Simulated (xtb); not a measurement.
**triplet CH9BN2Si: levels of theory compared**

Wanted: a comparison of 3 runs (GFN2-xTB, GFN0-xTB, GFN1-xTB) of triplet CH9BN2Si. 

The calculation is run with xtb 6.7.1.

16 further runs of the same task are left out: 16 set aside as unsound or not needed.

## 1. Starting point

CH9BN2Si: 14 atoms, total charge 0, spin state triplet. SMILES of the parent species: `C=N[SiH2][BH2-][NH3+]`. The coordinates come from a GFN2-xTB relaxation. This is one conformer, not always the lowest. That shape belongs to the parent species and isn't relaxed for this state.

Bond lengths: C1–N2 1.249 Å, N2–Si3 1.757 Å, Si3–B4 1.982 Å, B4–N5 1.648 Å, C1–H6 1.091 Å, C1–H7 1.094 Å, Si3–H8 1.484 Å, Si3–H9 1.477 Å, B4–H10 1.193 Å, B4–H11 1.194 Å, N5–H12 1.014 Å, N5–H13 1.026 Å, N5–H14 1.014 Å. Some angles: C1–N2–Si3 131.1°, N2–Si3–B4 98.2°, Si3–B4–N5 101.7°, N2–C1–H6 120.0°, N2–C1–H7 124.7°, N2–Si3–H8 96.8°, N2–Si3–H9 112.4°, B4–Si3–H8 116.0°, B4–Si3–H9 125.4°, Si3–B4–H10 115.4°.

## 2. Energy and gradient at GFN2-xTB (run 1)

Contents of .CHRG:

```
0
```

Contents of .UHF:

```
2
```

Contents of coord:

```
$coord
     -3.827715854474     -0.293512261677      2.428052405748  c
     -1.578091389414      0.108413587770      1.839705074107  n
      0.899093895574     -1.983475437668      1.122667393379  si
      1.809998579428     -0.597455811562     -2.234827909505  b
      1.405899544938      2.458741558012     -1.789192694796  n
     -5.142549497467      1.283256319450      2.610467668558  h
     -4.634950163131     -2.161185282428      2.790067239442  h
      2.573939262569     -1.253304160374      3.249384071294  h
      0.229431648791     -4.641601999090      1.647576619016  h
      3.957861292677     -0.893745970642     -2.852163639898  h
      0.399355821917     -1.166357861380     -3.902133269262  h
      1.097779700318      3.409065928825     -3.424410504957  h
     -0.121849540516      2.548012220139     -0.599137667813  h
      2.931758904267      3.183149170626     -0.886073682576  h
$end
```

Started as:

```sh
$ xtb --grad --gfn 2 -- coord > xtb.out
```

Output:

```text
* xtb version 6.7.1
[...]
          :  # basis functions                  35          :
[...]
          :  # electrons                        30          :
[...]
          :  Hamiltonian                  GFN2-xTB          :
[...]
          :  net charge                          0          :
          :  unpaired electrons                  2          :
[...]
   *** convergence criteria satisfied after 21 iterations ***
[...]
         ::                     SUMMARY                     ::
         :::::::::::::::::::::::::::::::::::::::::::::::::::::
         :: total energy             -15.383807975984 Eh    ::
         :: gradient norm              0.174675902710 Eh/a0 ::
         :: HOMO-LUMO gap              1.149311111455 eV    ::
         ::.................................................::
         :: SCC energy               -15.577394838481 Eh    ::
         :: -> isotropic ES            0.063055362810 Eh    ::
         :: -> anisotropic ES          0.003582634301 Eh    ::
         :: -> anisotropic XC          0.005703525360 Eh    ::
         :: -> dispersion             -0.008911490085 Eh    ::
         :: repulsion energy           0.193586862497 Eh    ::
         :: add. restraining           0.000000000000 Eh    ::
         :: total charge              -0.000000000000 e     ::
         :::::::::::::::::::::::::::::::::::::::::::::::::::::
[...]
        16        1.0000           -0.1879296              -5.1138 (HOMO)
        17                         -0.1456931              -3.9645 (LUMO)
[...]
     #   Z          covCN         q      C6AA      α(0)
     1   6 c        2.808    -0.084    30.089     8.987
     2   7 n        1.729    -0.346    29.753     8.070
     3  14 si       3.638     0.444    99.025    19.085
     4   5 b        3.599     0.117    20.035     7.342
     5   7 n        3.397    -0.256    26.640     7.666
     6   1 h        0.924     0.013     2.839     2.635
     7   1 h        0.924    -0.004     3.137     2.770
     8   1 h        0.912    -0.125     6.531     3.998
     9   1 h        0.914    -0.125     6.532     3.998
    10   1 h        0.930    -0.151     7.725     4.346
    11   1 h        0.929    -0.135     6.954     4.123
    12   1 h        0.860     0.208     1.065     1.617
    13   1 h        0.859     0.240     0.924     1.506
    14   1 h        0.860     0.205     1.083     1.630
[...]
          | TOTAL ENERGY              -15.383807975984 Eh   |
          | GRADIENT NORM               0.174675902710 Eh/α |
          | HOMO-LUMO GAP               1.149311111455 eV   |
           -------------------------------------------------
[...]
```

Standard error:

```text
normal termination of xtb
```

It took 0.05 s on 1 thread of Intel Xeon Platinum 8259CL at 2.50GHz (Skylake/Cascade Lake), shared host.

## 3. Energy and gradient at GFN0-xTB (run 2)

Contents of start.xyz:

```xyz
14
start
C     -2.02554000    -0.15532000     1.28487000
N     -0.83509000     0.05737000     0.97353000
Si     0.47578000    -1.04961000     0.59409000
B      0.95781000    -0.31616000    -1.18262000
N      0.74397000     1.30111000    -0.94680000
H     -2.72132000     0.67907000     1.38140000
H     -2.45271000    -1.14365000     1.47644000
H      1.36207000    -0.66322000     1.71950000
H      0.12141000    -2.45623000     0.87186000
H      2.09441000    -0.47295000    -1.50930000
H      0.21133000    -0.61721000    -2.06492000
H      0.58092000     1.80400000    -1.81212000
H     -0.06448000     1.34835000    -0.31705000
H      1.55142000     1.68445000    -0.46889000
```

Started as:

```sh
$ xtb start.xyz --gfn 0 --grad --json --uhf 2 > run.log 2> xtb.err
```

Output:

```text
* xtb version 6.7.1
[...]
          :  # basis functions                  44          :
[...]
          :  # electrons                        30          :
[...]
 Zeroth order Hamiltonian       ...        0 min,  0.000 sec ( 10.731%)
[...]
         ::                     SUMMARY                     ::
         :::::::::::::::::::::::::::::::::::::::::::::::::::::
         :: total energy             -16.009809070385 Eh    ::
         :: gradient norm              0.248935448068 Eh/a0 ::
         :: HOMO-LUMO gap              1.721374698778 eV    ::
         ::.................................................::
         :: H0 energy                -16.022328371889 Eh    ::
         :: repulsion energy           0.214800804668 Eh    ::
         :: electrostat energy        -0.175385625760 Eh    ::
         :: -> Gsolv                   0.000000000000 Eh    ::
         ::    -> Gsasa                0.000000000000 Eh    ::
         ::    -> Gshift               0.000000000000 Eh    ::
         :: dispersion energy         -0.003829860049 Eh    ::
         :: short-range corr.         -0.023066017356 Eh    ::
         :: add. restraining           0.000000000000 Eh    ::
         :: total charge               0.000000000000 e     ::
         :::::::::::::::::::::::::::::::::::::::::::::::::::::
[...]
        16        1.0000           -0.2914329              -7.9303 (HOMO)
        17                         -0.2281735              -6.2089 (LUMO)
[...]
     #   Z          covCN         q      C6AA      α(0)
     1   6 C        2.808     0.241    24.267     8.045
     2   7 N        1.729    -0.891    49.556    10.452
     3  14 Si       3.638     0.654   132.602    21.315
     4   5 B        3.599    -0.170    40.229    10.226
     5   7 N        3.397    -1.220    63.269    11.910
     6   1 H        0.924     0.066     2.127     2.281
     7   1 H        0.924     0.040     2.450     2.448
     8   1 H        0.912    -0.053     4.169     3.194
     9   1 H        0.914    -0.101     5.616     3.707
    10   1 H        0.930     0.108     1.713     2.047
    11   1 H        0.929     0.128     1.551     1.948
    12   1 H        0.860     0.361     0.558     1.170
    13   1 H        0.859     0.478     0.361     0.941
    14   1 H        0.860     0.360     0.558     1.171
[...]
          | TOTAL ENERGY              -16.009809070385 Eh   |
          | GRADIENT NORM               0.248935448068 Eh/α |
          | HOMO-LUMO GAP               1.721374698778 eV   |
           -------------------------------------------------
[...]
```

Standard error:

```text
normal termination of xtb
```

Wall time 0.038 s (1 thread of Intel Xeon Platinum 8259CL at 2.50GHz (Skylake/Cascade Lake), shared host).

## 4. Energy and forces at GFN1-xTB (run 3)

Contents of coord:

```
$coord angs
    -2.0255400    -0.1553200     1.2848700  C
    -0.8350900     0.0573700     0.9735300  N
     0.4757800    -1.0496100     0.5940900  Si
     0.9578100    -0.3161600    -1.1826200  B
     0.7439700     1.3011100    -0.9468000  N
    -2.7213200     0.6790700     1.3814000  H
    -2.4527100    -1.1436500     1.4764400  H
     1.3620700    -0.6632200     1.7195000  H
     0.1214100    -2.4562300     0.8718600  H
     2.0944100    -0.4729500    -1.5093000  H
     0.2113300    -0.6172100    -2.0649200  H
     0.5809200     1.8040000    -1.8121200  H
    -0.0644800     1.3483500    -0.3170500  H
     1.5514200     1.6844500    -0.4688900  H
$end
```

Started as:

```sh
$ xtb coord --json --grad -c 0 --uhf 2 --gfn1 > run.log
```

Output:

```text
* xtb version 6.7.1
[...]
          :  # basis functions                  44          :
[...]
          :  # electrons                        30          :
[...]
          :  Hamiltonian                  GFN1-xTB          :
[...]
          :  net charge                          0          :
          :  unpaired electrons                  2          :
[...]
   *** convergence criteria satisfied after 16 iterations ***
[...]
         ::                     SUMMARY                     ::
         :::::::::::::::::::::::::::::::::::::::::::::::::::::
         :: total energy             -16.480433056554 Eh    ::
         :: gradient norm              0.193427534705 Eh/a0 ::
         :: HOMO-LUMO gap              1.581213765886 eV    ::
         ::.................................................::
         :: SCC energy               -16.674047996079 Eh    ::
         :: -> electrostatic           0.031759354084 Eh    ::
         :: repulsion energy           0.198751898571 Eh    ::
         :: dispersion energy         -0.005136959046 Eh    ::
         :: halogen bond corr.         0.000000000000 Eh    ::
         :: add. restraining           0.000000000000 Eh    ::
         :: total charge              -0.000000000000 e     ::
         :::::::::::::::::::::::::::::::::::::::::::::::::::::
[...]
        16        1.0000           -0.2398175              -6.5258 (HOMO)
        17                         -0.1817090              -4.9446 (LUMO)
[...]
     #   Z sym  total        # sym  WBO       # sym  WBO       # sym  WBO
 ---------------------------------------------------------------------------
     1   6 C    3.416 --     2 N    1.494     6 H    0.902     7 H    0.888
     2   7 N    3.002 --     1 C    1.494     3 Si   1.219
     3  14 Si   4.310 --     2 N    1.219     4 B    0.934     8 H    0.932
                             9 H    0.931
     4   5 B    3.555 --     3 Si   0.934    11 H    0.903    10 H    0.898
                             5 N    0.655
     5   7 N    3.456 --    14 H    0.935    12 H    0.930    13 H    0.884
                             4 B    0.655
     6   1 H    1.000 --     1 C    0.902
     7   1 H    0.987 --     1 C    0.888
     8   1 H    0.987 --     3 Si   0.932
     9   1 H    0.989 --     3 Si   0.931
    10   1 H    0.981 --     4 B    0.898
[...]
          | TOTAL ENERGY              -16.480433056554 Eh   |
          | GRADIENT NORM               0.193427534705 Eh/α |
          | HOMO-LUMO GAP               1.581213765886 eV   |
           -------------------------------------------------
[...]
```

Standard error:

```text
normal termination of xtb
```

Wall time 0.054 s (1 thread of Intel Xeon Platinum 8259CL at 2.50GHz (Skylake/Cascade Lake), shared host).

## 5. Overview of the runs

| run | level | energy (Eh) | dipole moment (D) | HOMO energy (eV) | LUMO energy (eV) | wall time |
| --- | --- | --- | --- | --- | --- | --- |
| 1 | GFN2-xTB | -15.383808 | 5.08 | -5.11 | -3.96 | 0.05 s |
| 2 | GFN0-xTB | -16.009809 | 11.04 | -7.93 | -6.21 | 0.038 s |
| 3 | GFN1-xTB | -16.480433 | 4.85 | -6.53 | -4.94 | 0.054 s |

## 6. Results

| quantity | value |
| --- | --- |
| run 3: total energy | -16.48043 Eh |
| run 3: dipole moment | 4.85 D |
| run 3: HOMO energy (partly filled) | -6.53 eV |
| run 3: LUMO energy | -4.94 eV |
| run 3: dispersion energy | -13.49 kJ/mol |
| run 3: largest force on an atom | 7.300 eV/Å |

**Reading.** The dipole moment (its size) runs from 4.85 D (GFN1-xTB) to 11.04 D (GFN0-xTB). Force-field and semi-empirical energies have zeros of their own, so their totals don't compare. All runs together took 0.14 s, the longest 0.054 s.
